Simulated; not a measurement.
# GdAlO3: one candidate of a structure search

Where does this trial cell of GdAlO3 go when cell and atoms are let free?

Computed with an electronic-structure code (DFT PBE, scalar-relativistic, plane waves, PAW, unless a step's input says otherwise).

## Step 1: The system as given

It takes space group P6/mmm (No. 191, hexagonal). The conventional cell has a = 4.438 Å, b = 4.438 Å, c = 4.514 Å, α = 90.00°, β = 90.00°, γ = 120.00°. Gd (site symmetry 6/mmm) is surrounded by 6 O at 2.22 Å and 2 Al at 2.26 Å. Al (site symmetry 6/mmm) has 2 Gd at 2.26 Å as nearest neighbours. O (site symmetry mmm) has 4 O at 2.22 Å and 2 Gd at 2.22 Å as nearest neighbours.

Coordinates:

```
Gd Al O
1.0
     4.43795    0.00000    0.00000
    -2.21897    3.84338    0.00000
     0.00000    0.00000    4.51446
Gd Al O
1 1 3
Cartesian
  0.0000 0.0000 0.0000
  0.0000 0.0000 2.2572
  2.2190 0.0000 0.0000
  -1.1095 1.9217 0.0000
  1.1095 1.9217 0.0000
```

The cell is invented: random cell by space group and Wyckoff sites (P6/mmm, No. 191). The dimensions are guesses.

## Step 2: Probe: one point on a coarse mesh

Contents of input.yaml:

```yaml
crystal:
  lattice:
    - [4.43794723, 0.0, 0.0]
    - [-2.21897361, 3.84337504, 0.0]
    - [0.0, 0.0, 4.51445712]
  atoms:
    - { symbol: Gd, position: [0.0, 0.0, 0.0], spin: 7.0 }
    - { symbol: Al, position: [0.0, 0.0, 0.5] }
    - { symbol: O, position: [0.5, 0.0, 0.0] }
    - { symbol: O, position: [0.0, 0.5, 0.0] }
    - { symbol: O, position: [0.5, 0.5, 0.0] }
basis:
  ecutwfc: 420
kpoints:
  mp_grid: { grid: [6, 6, 4] }
hamiltonian:
  xc: pbe
scf:
  occupations: { method: gaussian, width: 0.1 }
  lower_state_search: "off"
output:
  forces: true
  stress: true
  eigenvalues: true
  populations: true
magnetization:
  spin_polarized: true
```

The run is started by

```bash
> dft run input.yaml --threads 1 --pin off --max-ram 2560MiB --backend cpu --events-out ev --progress --plain --runs-dir out
```

The log of the run (excerpt; [...] marks lines left out):

```text
Warning: RAYON_NUM_THREADS=1 ignored (pool sized by the plan → 1); use --threads N
Gd: projections on atomic orbitals take those of the free atom [Kr 4d10] 4f7 5s2 5p6 5d1 6s2, of charge +0.00 (hamiltonian.pseudopotentials.projection_atoms); the dataset's partial waves leave at most 2.5e-4 of an orbital's norm unspanned inside its sphere
[...]
Pseudopotentials: kind: paw
Pseudopotential: Gd, paw, valence charge 18, recommended cutoff 420 eV (normal), Gd.paw
Pseudopotential: Al, paw, valence charge 3, recommended cutoff 420 eV (normal), Al.paw
Pseudopotential: O, paw, valence charge 6, recommended cutoff 420 eV (normal), O.paw
Functional definition: PBE
[...]
Crystal: 5 atoms, lattice volume = 77.002 Å³
[...]
  atom   2  Al     0.00000000     0.00000000     0.00000000
  atom   3  O     -0.00000000     0.00000000     0.00000000
  atom   4  O      0.00000000     0.00000000     0.00000000
  atom   5  O     -0.00000000     0.00000000     0.00000000
[...]
--- Stress (GPa, compression-positive) ---
        7.797009      -0.000000       0.000000
       -0.000000       7.797009       0.000000
        0.000000       0.000000      63.148667
  P = ⅓ Tr σ = 26.2476 GPa (262.476 kbar)
--- Band table (eV; the first three rows and the last of 42) ---
[... band rows left out ...]
[...]
--- Löwdin populations: 5 sites ---
  site symbol       q [e]    m [muB]
     0     Gd     17.8999     6.9523
     1     Al      2.1202     0.0659
     2      O      6.2931    -0.0021
     3      O      6.2931    -0.0021
     4      O      6.2931    -0.0021
  spilling = 0.002577 (of n_electrons = 39.000000)
```

Wall time 6.4 s (1 thread of Intel Xeon 6975P-C (Granite Rapids), shared host); peak memory 0.45 GiB.

Site by site:

```tsv
atom	moment in the atom's sphere (μB)	Löwdin electrons
Gd1	6.67	17.90
Al2	0.04	2.12
O3	-0.01	6.29
O4	-0.01	6.29
O5	-0.01	6.29
```

The probe gives pressure 26.2 GPa, largest force 0.00 eV/Å, gap on this mesh none (metal). A guess like this is first relaxed loosely on the coarse mesh.

## Step 3: A loose first relaxation

Changes to input.yaml since step 2:

```diff
@@ -27 +27,6 @@
   spin_polarized: true
+relax:
+  adjacent_minimum: "off"
+  f_tol: 0.04
+  max_steps: 70
+  cell: { stress_tol: 0.4 }
```

The run is started by

```bash
> dft run input.yaml --threads 1 --pin off --max-ram 2560MiB --backend cpu --events-out ev --progress --plain --runs-dir out
```

The log of the run:

```text
Warning: RAYON_NUM_THREADS=1 ignored (pool sized by the plan → 1); use --threads N
Gd: projections on atomic orbitals take those of the free atom [Kr 4d10] 4f7 5s2 5p6 5d1 6s2, of charge +0.00 (hamiltonian.pseudopotentials.projection_atoms); the dataset's partial waves leave at most 2.5e-4 of an orbital's norm unspanned inside its sphere
Engine: dft, x86_64-unknown-linux-gnu
[... 5 set-up lines as earlier in the session ...]
  parameter kappa = 0.804
  parameter beta = 0.06672455060314922
  exchange = pbe_x(kappa = kappa, mu = beta*pi^2/3)
  correlation = pbe_c(beta = beta)
Crystal: 5 atoms, lattice volume = 77.002 Å³
Basis set: ecut = 420 eV, 1509 PW (Γ), exchange–correlation on 60×60×64 points (8 copies of the dense FFT grid, shifted against one another)
Bands: 28, of which v1, the nominal top of the filled ones, is band 20 counted from 1 (19 counted from 0)
Symmetry: 24 space group operations
Space group: P6/mmm (ITA 191), of the structure as read, at distance tolerance 4.3e-5 Å
Magnetic group: BNS 191.233 (UNI 1463), of the structure as read, at distance tolerance 4.3e-5 Å
k-points: 21 of 144
Non-local potential: Gd, projectors of the file, l = 0: 3, l = 1: 2, l = 2: 2, l = 3: 3
Non-local potential: Al, projectors of the file, l = 0: 2, l = 1: 2, l = 2: 1
Non-local potential: O, projectors of the file, l = 0: 2, l = 1: 2, l = 2: 1
PAW form: soft (Blöchl's): semilocal exchange-correlation on the pseudo side does not see the compensation charge
PAW one-centre angular grid: Gd, 590 points (default); XC on 64 Gauss nodes
PAW one-centre angular grid: Al, 110 points (default); XC on 64 Gauss nodes
PAW one-centre angular grid: O, 110 points (default); XC on 64 Gauss nodes
Initial density: superposition of atomic densities (chi_scale 0.1, normalization cell, long waves kept (reshape's long-wave potential 0.01 eV rms))
Starting moments: Σ|m| = 7 μB on 1 of 5 sites
Initial wavefunctions: pseudopotential atomic-orbital guess
Functional: x = pbe(κ = 0.804, μ = 0.2195149727645171), c = pbe(β = 0.06672455060314922)
SCF iter   1: F=—  HF=-11590.421496 eV  |F-HF|=—  |Δ(HF+E_count)|=         —  Δρ=5.58e-1 (↑2.42e-1 ↓5.58e-1)  dr2=5.88e2  dr2_m=2.50e1  M=0.949 μB ∫|m|=1.079 μB  β_m=0.02  ethr=3.10e-3  ⟨swp⟩=5.7  Hψ=5143  notcnv=0
Mixer restart at iter 1: flushing history
preconditioner: auto → Kerker (q_TF=auto, 2.436 Å⁻¹)  [metal: Δε(μ)=0.028 eV  Ē_g=11.066 eV  σ=0.100 eV  W_gap=0.16  n_scr=20 (ndim 8)  ℏωp=25.7 eV  f_vac=0.005  D(μ)=3.98/eV (n_scr^D=28)]
spin=Collinear: Kerker preconditioning applied to the charge; magnetization (m = ρ↑ − ρ↓) channel mixes plain (no charge-response kernel on spin).
SCF iter   2: F=—  HF=-11575.296878 eV  |F-HF|=—  |Δ(HF+E_count)|=    1.51e1  Δρ=4.68e-1 (↑2.17e-1 ↓4.68e-1)  dr2=4.39e2  dr2_m=1.68e1  M=1.287 μB ∫|m|=1.603 μB  β_m=0.03  ethr=3.10e-3  ⟨swp⟩=3.0  Hψ=2719  notcnv=0  defer=69
Mixer restart at iter 2: flushing history
SCF iter   3: F=—  HF=-11565.984399 eV  |F-HF|=—  |Δ(HF+E_count)|=    9.31e0  Δρ=1.69e-1 (↑1.69e-1 ↓1.45e-1)  dr2=9.77e1  dr2_m=3.23e0  M=4.639 μB ∫|m|=4.793 μB  β_m=0.08  ethr=3.10e-3  ⟨swp⟩=3.8  Hψ=2743  notcnv=0  defer=72
Mixer restart at iter 3: flushing history
SCF iter   4: F=—  HF=-11563.572212 eV  |F-HF|=—  |Δ(HF+E_count)|=    2.41e0  Δρ=1.79e-1 (↑1.32e-1 ↓1.79e-1)  dr2=7.50e0  dr2_m=1.58e1  M=6.910 μB ∫|m|=7.066 μB  β_m=0.22  ethr=3.10e-3  ⟨swp⟩=3.5  Hψ=2694  notcnv=0  defer=55
Mixer restart at iter 4: flushing history
SCF iter   5: F=—  HF=-11562.840763 eV  |F-HF|=—  |Δ(HF+E_count)|=   7.31e-1  Δρ=1.42e-1 (↑1.09e-1 ↓1.42e-1)  dr2=6.95e0  dr2_m=1.00e1  M=6.861 μB ∫|m|=6.964 μB  β_m=0.43  ethr=3.10e-3  ⟨swp⟩=2.6  Hψ=2161  notcnv=0  defer=43
Mixer restart at iter 5: flushing history
SCF iter   6: F=—  HF=-11561.542166 eV  |F-HF|=—  |Δ(HF+E_count)|=    1.30e0  Δρ=8.86e-2 (↑7.13e-2 ↓8.86e-2)  dr2=5.65e0  dr2_m=3.66e0  M=6.776 μB ∫|m|=6.826 μB  β_m=0.97  ethr=3.10e-3  ⟨swp⟩=2.3  Hψ=2305  notcnv=0  defer=43
Mixer restart at iter 6: flushing history
SCF iter   7: F=—  HF=-11560.043629 eV  |F-HF|=—  |Δ(HF+E_count)|=    1.50e0  Δρ=3.38e-2 (↑2.78e-2 ↓3.38e-2)  dr2=2.64e0  dr2_m=2.21e-1  M=6.904 μB ∫|m|=6.908 μB  β_m=1.00  ethr=3.10e-3  ⟨swp⟩=2.3  Hψ=2648  notcnv=0  defer=46
SCF iter   8: F=—  HF=-11560.967614 eV  |F-HF|=—  |Δ(HF+E_count)|=   9.24e-1  Δρ=1.43e-2 (↑1.43e-2 ↓1.06e-2)  dr2=9.67e-1  dr2_m=2.58e-2  M=7.032 μB ∫|m|=7.039 μB  β_m=0.30  ethr=3.10e-3  ⟨swp⟩=2.8  Hψ=2230  notcnv=0  defer=46
Mixer restart at iter 8: flushing history
spin-set hold released at iteration 8 (site moments contracting): the magnetisation degrees of freedom join the quasi-Newton model from the next iteration; the mixer history was flushed
SCF iter   9: F=—  HF=-11562.000107 eV  |F-HF|=—  |Δ(HF+E_count)|=    1.03e0  Δρ=1.30e-2 (↑1.03e-2 ↓1.30e-2)  dr2=5.71e-1  dr2_m=2.32e-2  M=7.042 μB ∫|m|=7.057 μB  β_m=0.65  ethr=2.48e-3  ⟨swp⟩=2.4  Hψ=1731  notcnv=0  defer=44
SCF iter  10: F=—  HF=-11563.398541 eV  |F-HF|=—  |Δ(HF+E_count)|=    1.40e0  Δρ=2.84e-2 (↑1.79e-2 ↓2.84e-2)  dr2=1.99e0  dr2_m=2.78e-2  M=6.805 μB ∫|m|=6.871 μB  β_m=0.47  ethr=1.46e-3  ⟨swp⟩=2.8  Hψ=2519  notcnv=0  defer=45
SCF iter  11: F=—  HF=-11563.003023 eV  |F-HF|=—  |Δ(HF+E_count)|=   3.96e-1  Δρ=4.43e-3 (↑3.45e-3 ↓4.43e-3)  dr2=1.02e-1  dr2_m=1.14e-3  M=7.048 μB ∫|m|=7.113 μB  β_m=0.62  ethr=1.46e-3  ⟨swp⟩=3.5  Hψ=2864  notcnv=0  defer=40
SCF iter  12: F=—  HF=-11562.994869 eV  |F-HF|=—  |Δ(HF+E_count)|=   8.15e-3  Δρ=3.17e-3 (↑3.17e-3 ↓2.72e-3)  dr2=4.36e-2  dr2_m=2.20e-4  M=7.021 μB ∫|m|=7.095 μB  β_m=0.81  ethr=2.63e-4  ⟨swp⟩=1.8  Hψ=1564  notcnv=0  defer=40
SCF iter  13: F=—  HF=-11562.994623 eV  |F-HF|=—  |Δ(HF+E_count)|=   2.46e-4  Δρ=1.45e-3 (↑1.45e-3 ↓1.16e-3)  dr2=1.18e-2  dr2_m=2.47e-4  M=7.031 μB ∫|m|=7.108 μB  β_m=0.90  ethr=1.12e-4  ⟨swp⟩=2.5  Hψ=2077  notcnv=0  defer=40
SCF iter  14: F=—  HF=-11562.997841 eV  |F-HF|=—  |Δ(HF+E_count)|=   3.22e-3  Δρ=9.80e-4 (↑6.76e-4 ↓9.80e-4)  dr2=2.92e-3  dr2_m=4.51e-5  M=7.012 μB ∫|m|=7.096 μB  β_m=0.95  ethr=3.03e-5  ⟨swp⟩=2.0  Hψ=1599  notcnv=0  defer=40
SCF iter  15: F=—  HF=-11562.998859 eV  |F-HF|=—  |Δ(HF+E_count)|=   1.02e-3  Δρ=3.07e-4 (↑1.75e-4 ↓3.07e-4)  dr2=6.26e-5  dr2_m=3.43e-5  M=7.016 μB ∫|m|=7.101 μB  β_m=0.97  ethr=7.49e-6  ⟨swp⟩=2.3  Hψ=1637  notcnv=0  defer=40
SCF iter  16: F=—  HF=-11562.998797 eV  |F-HF|=—  |Δ(HF+E_count)|=   6.24e-5  Δρ=7.67e-5 (↑6.86e-5 ↓7.67e-5)  dr2=2.16e-5  dr2_m=3.57e-7  M=7.016 μB ∫|m|=7.102 μB  β_m=0.99  ethr=1.60e-7  ⟨swp⟩=2.0  Hψ=1939  notcnv=0  defer=40
SCF iter  17: F=—  HF=-11562.998809 eV  |F-HF|=—  |Δ(HF+E_count)|=   1.21e-5  Δρ=2.32e-5 (↑2.09e-5 ↓2.32e-5)  dr2=1.29e-6  dr2_m=1.10e-7  M=7.017 μB ∫|m|=7.103 μB  β_m=0.99  ethr=5.53e-8  ⟨swp⟩=2.1  Hψ=1561  notcnv=0  defer=40
SCF iter  18: F=—  HF=-11562.998810 eV  |F-HF|=—  |Δ(HF+E_count)|=   1.61e-6  Δρ=1.36e-5 (↑6.02e-6 ↓1.36e-5)  dr2=2.64e-7  dr2_m=3.79e-8  M=7.017 μB ∫|m|=7.103 μB  β_m=1.00  ethr=3.31e-9  ⟨swp⟩=2.0  Hψ=1647  notcnv=0  defer=40
SCF iter  19: F=-11562.998810 eV  HF=-11562.998810 eV  |F-HF|=6.79e-9  |Δ(HF+E_count)|=   1.37e-8  Δρ=1.93e-6 (↑1.93e-6 ↓1.53e-6)  dr2=5.43e-9  dr2_m=1.18e-9  M=7.017 μB ∫|m|=7.103 μB  ethr=2.56e-10  ⟨swp⟩=10.8  Hψ=5884  notcnv=0
SCF 1 converged in 19 iterations: F = -11562.998810 eV  dr2 = 5.43e-9
relax step   1: F+E_penalty+E_count = -11562.99881049 eV  Δ(F+E_penalty+E_count) = +0.000e0 eV  max|allowed force component| = 2.480e-29 eV/Å  Δτ_max = 0.0000 Å  P = +26.248 GPa  Ω = 77.002 Å³  (19 SCF iters, dr2 threshold 1.00e-7 eV, accepted)
[... from here on, the SCF cycles and remarks between the steps are left out ...]
relax step   2: F+E_penalty+E_count = -11564.27256308 eV  Δ(F+E_penalty+E_count) = -1.274e0 eV  max|allowed force component| = 1.010e-29 eV/Å  Δτ_max = 0.0000 Å  P = +18.154 GPa  Ω = 81.706 Å³  energy of the carried Pulay correction = -1.456e-2 eV  (12 SCF iters, dr2 threshold 5.00e-7 eV, accepted)
relax step   3: F+E_penalty+E_count = -11565.11669661 eV  Δ(F+E_penalty+E_count) = -8.441e-1 eV  max|allowed force component| = 1.664e-29 eV/Å  Δτ_max = 0.0000 Å  P = +10.940 GPa  Ω = 86.734 Å³  energy of the carried Pulay correction = -2.920e-2 eV  (12 SCF iters, dr2 threshold 5.00e-7 eV, accepted)
relax step   4: F+E_penalty+E_count = -11565.60255753 eV  Δ(F+E_penalty+E_count) = -4.859e-1 eV  max|allowed force component| = 2.606e-29 eV/Å  Δτ_max = 0.0000 Å  P = +5.264 GPa  Ω = 91.598 Å³  energy of the carried Pulay correction = -4.261e-2 eV  (12 SCF iters, dr2 threshold 5.00e-7 eV, accepted)
relax step   5: F+E_penalty+E_count = -11565.79623245 eV  Δ(F+E_penalty+E_count) = -1.937e-1 eV  max|allowed force component| = 1.390e-29 eV/Å  Δτ_max = 0.0000 Å  P = +2.456 GPa  Ω = 94.482 Å³  energy of the carried Pulay correction = -5.051e-2 eV  (9 SCF iters, dr2 threshold 5.00e-7 eV, accepted)
relax step   6: F+E_penalty+E_count = -11565.80900272 eV  Δ(F+E_penalty+E_count) = -1.277e-2 eV  max|allowed force component| = 9.479e-30 eV/Å  Δτ_max = 0.0000 Å  P = -0.147 GPa  Ω = 96.893 Å³  energy of the carried Pulay correction = -5.657e-2 eV  (9 SCF iters, dr2 threshold 5.00e-7 eV, accepted)
relax step   7: F+E_penalty+E_count = -11566.23994652 eV  Δ(F+E_penalty+E_count) = -4.309e-1 eV  max|allowed force component| = 1.576e-29 eV/Å  Δτ_max = 0.0000 Å  P = +4.544 GPa  Ω = 96.893 Å³  stress off target by 1.00e1 GPa  SCF on the basis re-selected at this cell (its energy is not comparable with the rows above)  (9 SCF iters)
relax step   8: F+E_penalty+E_count = -11566.41164098 eV  Δ(F+E_penalty+E_count) = -1.717e-1 eV  max|allowed force component| = 1.265e-29 eV/Å  Δτ_max = 0.0000 Å  P = +2.253 GPa  Ω = 101.441 Å³  energy of the carried Pulay correction = -1.401e-2 eV  (9 SCF iters, dr2 threshold 5.00e-7 eV, accepted)
relax step   9: F+E_penalty+E_count = -11566.48048357 eV  Δ(F+E_penalty+E_count) = -6.884e-2 eV  max|allowed force component| = 1.514e-29 eV/Å  Δτ_max = 0.0000 Å  P = +0.570 GPa  Ω = 105.776 Å³  energy of the carried Pulay correction = -3.252e-2 eV  (12 SCF iters, dr2 threshold 5.00e-7 eV, accepted)
relax step  10: F+E_penalty+E_count = -11566.48405012 eV  Δ(F+E_penalty+E_count) = -3.567e-3 eV  max|allowed force component| = 1.242e-29 eV/Å  Δτ_max = 0.0000 Å  P = +0.019 GPa  Ω = 107.777 Å³  energy of the carried Pulay correction = -4.320e-2 eV  (9 SCF iters, dr2 threshold 5.00e-7 eV, accepted)
relax step  11: F+E_penalty+E_count = -11566.55870910 eV  Δ(F+E_penalty+E_count) = -7.466e-2 eV  max|allowed force component| = 1.914e-29 eV/Å  Δτ_max = 0.0000 Å  P = +0.437 GPa  Ω = 107.777 Å³  stress off target by 1.67e0 GPa  SCF on the basis re-selected at this cell (its energy is not comparable with the rows above)  (10 SCF iters)
relax step  12: F+E_penalty+E_count = -11566.56980124 eV  Δ(F+E_penalty+E_count) = -1.109e-2 eV  max|allowed force component| = 7.415e-30 eV/Å  Δτ_max = 0.0000 Å  P = +0.145 GPa  Ω = 109.933 Å³  energy of the carried Pulay correction = -5.759e-3 eV  (11 SCF iters, dr2 threshold 5.00e-7 eV, accepted)
relax step  13: F+E_penalty+E_count = -11566.56263533 eV  Δ(F+E_penalty+E_count) = +7.166e-3 eV  max|allowed force component| = 8.230e-30 eV/Å  Δτ_max = 0.0000 Å  P = -0.167 GPa  Ω = 112.152 Å³  energy of the carried Pulay correction = -1.259e-2 eV  (19 SCF iters, dr2 threshold 5.00e-7 eV, rejected (line search))
relax step  14: F+E_penalty+E_count = -11566.56879188 eV  Δ(F+E_penalty+E_count) = +1.009e-3 eV  max|allowed force component| = 1.830e-29 eV/Å  Δτ_max = 0.0000 Å  P = +0.011 GPa  Ω = 110.890 Å³  energy of the carried Pulay correction = -8.583e-3 eV  (18 SCF iters, accepted)
relax step  15: F+E_penalty+E_count = -11566.58007152 eV  Δ(F+E_penalty+E_count) = -1.128e-2 eV  max|allowed force component| = 4.126e-29 eV/Å  Δτ_max = 0.0000 Å  P = +0.069 GPa  Ω = 110.890 Å³  stress off target by 2.83e-1 GPa  SCF on the basis re-selected at this cell (its energy is not comparable with the rows above)  (8 SCF iters)
basis re-selected at this cell: Δ(F+E_penalty+E_count) = -1.128e-2 eV, ΔP = +0.058 GPa vs the last step (what re-selecting the basis moved, of the pressure what is left beyond the Pulay correction that the steps carried, after the strain that the cell walked since its last selection, with what the two solves' SCF thresholds leave and, on support functions, any second-order correction that the steps lacked; it is no measure of the basis error at this ecutwfc). This SCF's stress stands 2.83e-1 GPa from its target on what of the cell is left free (relax.cell.stress_tol is 4.00e-1 GPa) and its largest allowed force component is 4.13e-29 eV/Å (relax.f_tol is 4.00e-2 eV/Å): within both
SCF converged after 8 iterations
Magnetization: 6.7807 μB (22.8903 up, 16.1097 down)
Absolute magnetization: 7.1124 μB (∫|ρ↑−ρ↓|, with the PAW one-centre terms)
Spin contamination: 0.2048 ħ² per cell (⟨S²⟩ above its minimum at these occupations)
Per-site moments (μB) at R_I (Å): [(6.715226646718329, 0.9365809553646665), (-0.020401073862898987, 1.2807177968243453), (-0.023231070870302965, 0.9365809553646665), (-0.02323107087030405, 0.9365809553646665), (-0.02323107087030365, 0.9365809553646665)]
Free energy (F): -11566.580072 eV
Harris-Foulkes:  -11566.580072 eV  (|F-HF|=4.28e-9)
Internal energy: -11566.560435 eV  (E = F + TS)
E sigma→0 (E₀):  -11566.570253 eV
Entropy (-TS):   -0.019636 eV (-3.927 meV/atom)
Fermi energy:    4.292395 eV
--- Per-component energies (eV) ---
  E_band       = -197.822131
  E_kinetic    = 935.844867
  E_local      = -5886.720033  (includes V_loc(G=0)·N_el)
  E_nonlocal   = 443.629852
  E_hartree    = 2537.562371
  E_xc         = -489.138215
  E_vxc        = -556.998381  (∫ρ·V_xc dr)
  E_paw        = -7385.824769  (= ΣΔE_a)
  E_vpaw       = -208.709239  (= ΣTr[D̂ρ^β])
  E_aug_tail   = 0.006858  (compensation charges beyond the density's cutoff)
  E_ewald      = -1721.921366
  E_smearing   = -0.019636  (= −TS)
  E_closure    = 0.000000  (closes the sum)
  Σ components = -11566.580072   (vs F -11566.580072, Δ=0.00e0)
--- Forces (eV/Å), atoms counted from 1 ---
  atom   1  Gd     0.00000000    -0.00000000    -0.00000000
  atom   2  Al    -0.00000000    -0.00000000     0.00000000
  atom   3  O     -0.00000000     0.00000000     0.00000000
  atom   4  O     -0.00000000     0.00000000    -0.00000000
  atom   5  O      0.00000000    -0.00000000     0.00000000
  max |Σ_I F_I| component: 2.01e-29 eV/Å
--- Stress (GPa, compression-positive) ---
       -0.037523      -0.000000      -0.000000
       -0.000000      -0.037523      -0.000000
       -0.000000      -0.000000       0.282776
  P = ⅓ Tr σ = 0.0692 GPa (0.692 kbar)
--- Band table (eV; the first three rows and the last of 42) ---
  k-point 0 ↑: bands = ["-38.7507", "-16.5571", "-16.2966", "-16.2966", "-13.9904", "-11.7880", "-11.7880", "-1.0329", "-0.9923", "0.7871", "1.0990", "1.0990", "1.3095", "1.5908", "1.5908", "1.7955", "2.1070", "2.3836", "2.3836", "3.4401", "3.4401", "4.7917", "5.5951", "5.6341", "5.6341", "7.0350", "7.0350", "7.8576"]
[... 3 lines left out ...]
--- Relaxed structure (12 steps of the walk, 11 accepted, 3 SCFs on fresh bases) ---
  F+E_penalty+E_count = -11566.58007152 eV   max|allowed force component| = 4.126e-29 eV/Å   (the final SCF, on the basis selected at the relaxed cell)
  cell:  # Å, volume = 110.8901 Å³
    - [4.54099857146505, -2.9537829283701388e-9, 0.0]
    - [-2.2704992831744732, 3.9326201229144706, 0.0]
    - [0.0, 0.0, 6.209540833087737]
  atoms:
    - { symbol: Gd, position: [-6.477242413209139e-34, -1.7512535292615827e-35, 0.0] }
    - { symbol: Al, position: [7.207838222029803e-34, 7.93414447738207e-36, 0.5000000000000001] }
    - { symbol: O, position: [0.5, 0.0, 0.0] }
    - { symbol: O, position: [0.0, 0.5, 0.0] }
    - { symbol: O, position: [0.4999999999999999, 0.4999999999999999, 0.0] }
--- Löwdin populations: 5 sites ---
  site symbol       q [e]    m [muB]
     0     Gd     17.3080     6.8997
     1     Al      2.5757    -0.0793
     2      O      6.3461    -0.0147
     3      O      6.3461    -0.0147
     4      O      6.3461    -0.0147
  spilling = 0.002003 (of n_electrons = 39.000000)
```

It took 93 s on 1 thread of Intel Xeon 6975P-C (Granite Rapids), shared host; peak memory 0.51 GiB.

Step by step:

```
step  energy from step 1 (eV/cell)  largest force component (eV/Å)  pressure (GPa)  volume (Å³)
   1                        0.0000                          0.0000           26.25        77.00
   2                       -1.2738                          0.0000           18.15        81.71
   3                       -2.1179                          0.0000           10.94        86.73
   4                       -2.6037                          0.0000            5.26        91.60
   5                       -2.7974                          0.0000            2.46        94.48
   6                       -2.8102                          0.0000           -0.15        96.89
   7                       -3.2411                          0.0000            4.54        96.89
   8                       -3.4128                          0.0000            2.25       101.44
   9                       -3.4817                          0.0000            0.57       105.78
  10                       -3.4852                          0.0000            0.02       107.78
  11                       -3.5599                          0.0000            0.44       107.78
  12                       -3.5710                          0.0000            0.14       109.93
  13                       -3.5638                          0.0000           -0.17       112.15
  14                       -3.5700                          0.0000            0.01       110.89
  15                       -3.5813                          0.0000            0.07       110.89
```

Step 1 is the start. Steps 7, 11, 15 each repeat the geometry before them on a plane-wave basis chosen anew, so the energy can jump there without any move. Step 13 was tried and not accepted.

|  | before | after | change |
| --- | --- | --- | --- |
| a (Å) | 4.438 | 4.541 | +2.3 % |
| b (Å) | 4.438 | 4.541 | +2.3 % |
| c (Å) | 4.514 | 6.210 | +37.5 % |
| volume (Å³/atom) | 15.40 | 22.18 | +44.0 % |
| shortest distance (Å) | 2.219 | 2.270 | +2.3 % |
| space group (0.01 Å) | P6/mmm | P6/mmm | same |

Forces and stress were held to the start's 24 operations: a distortion of lower symmetry was not tested.

Per atom:

```tsv
atom	moment in the atom's sphere (μB)	Löwdin electrons
Gd1	6.72	17.31
Al2	-0.02	2.58
O3	-0.02	6.35
O4	-0.02	6.35
O5	-0.02	6.35
```

[end of part 1 of 2]
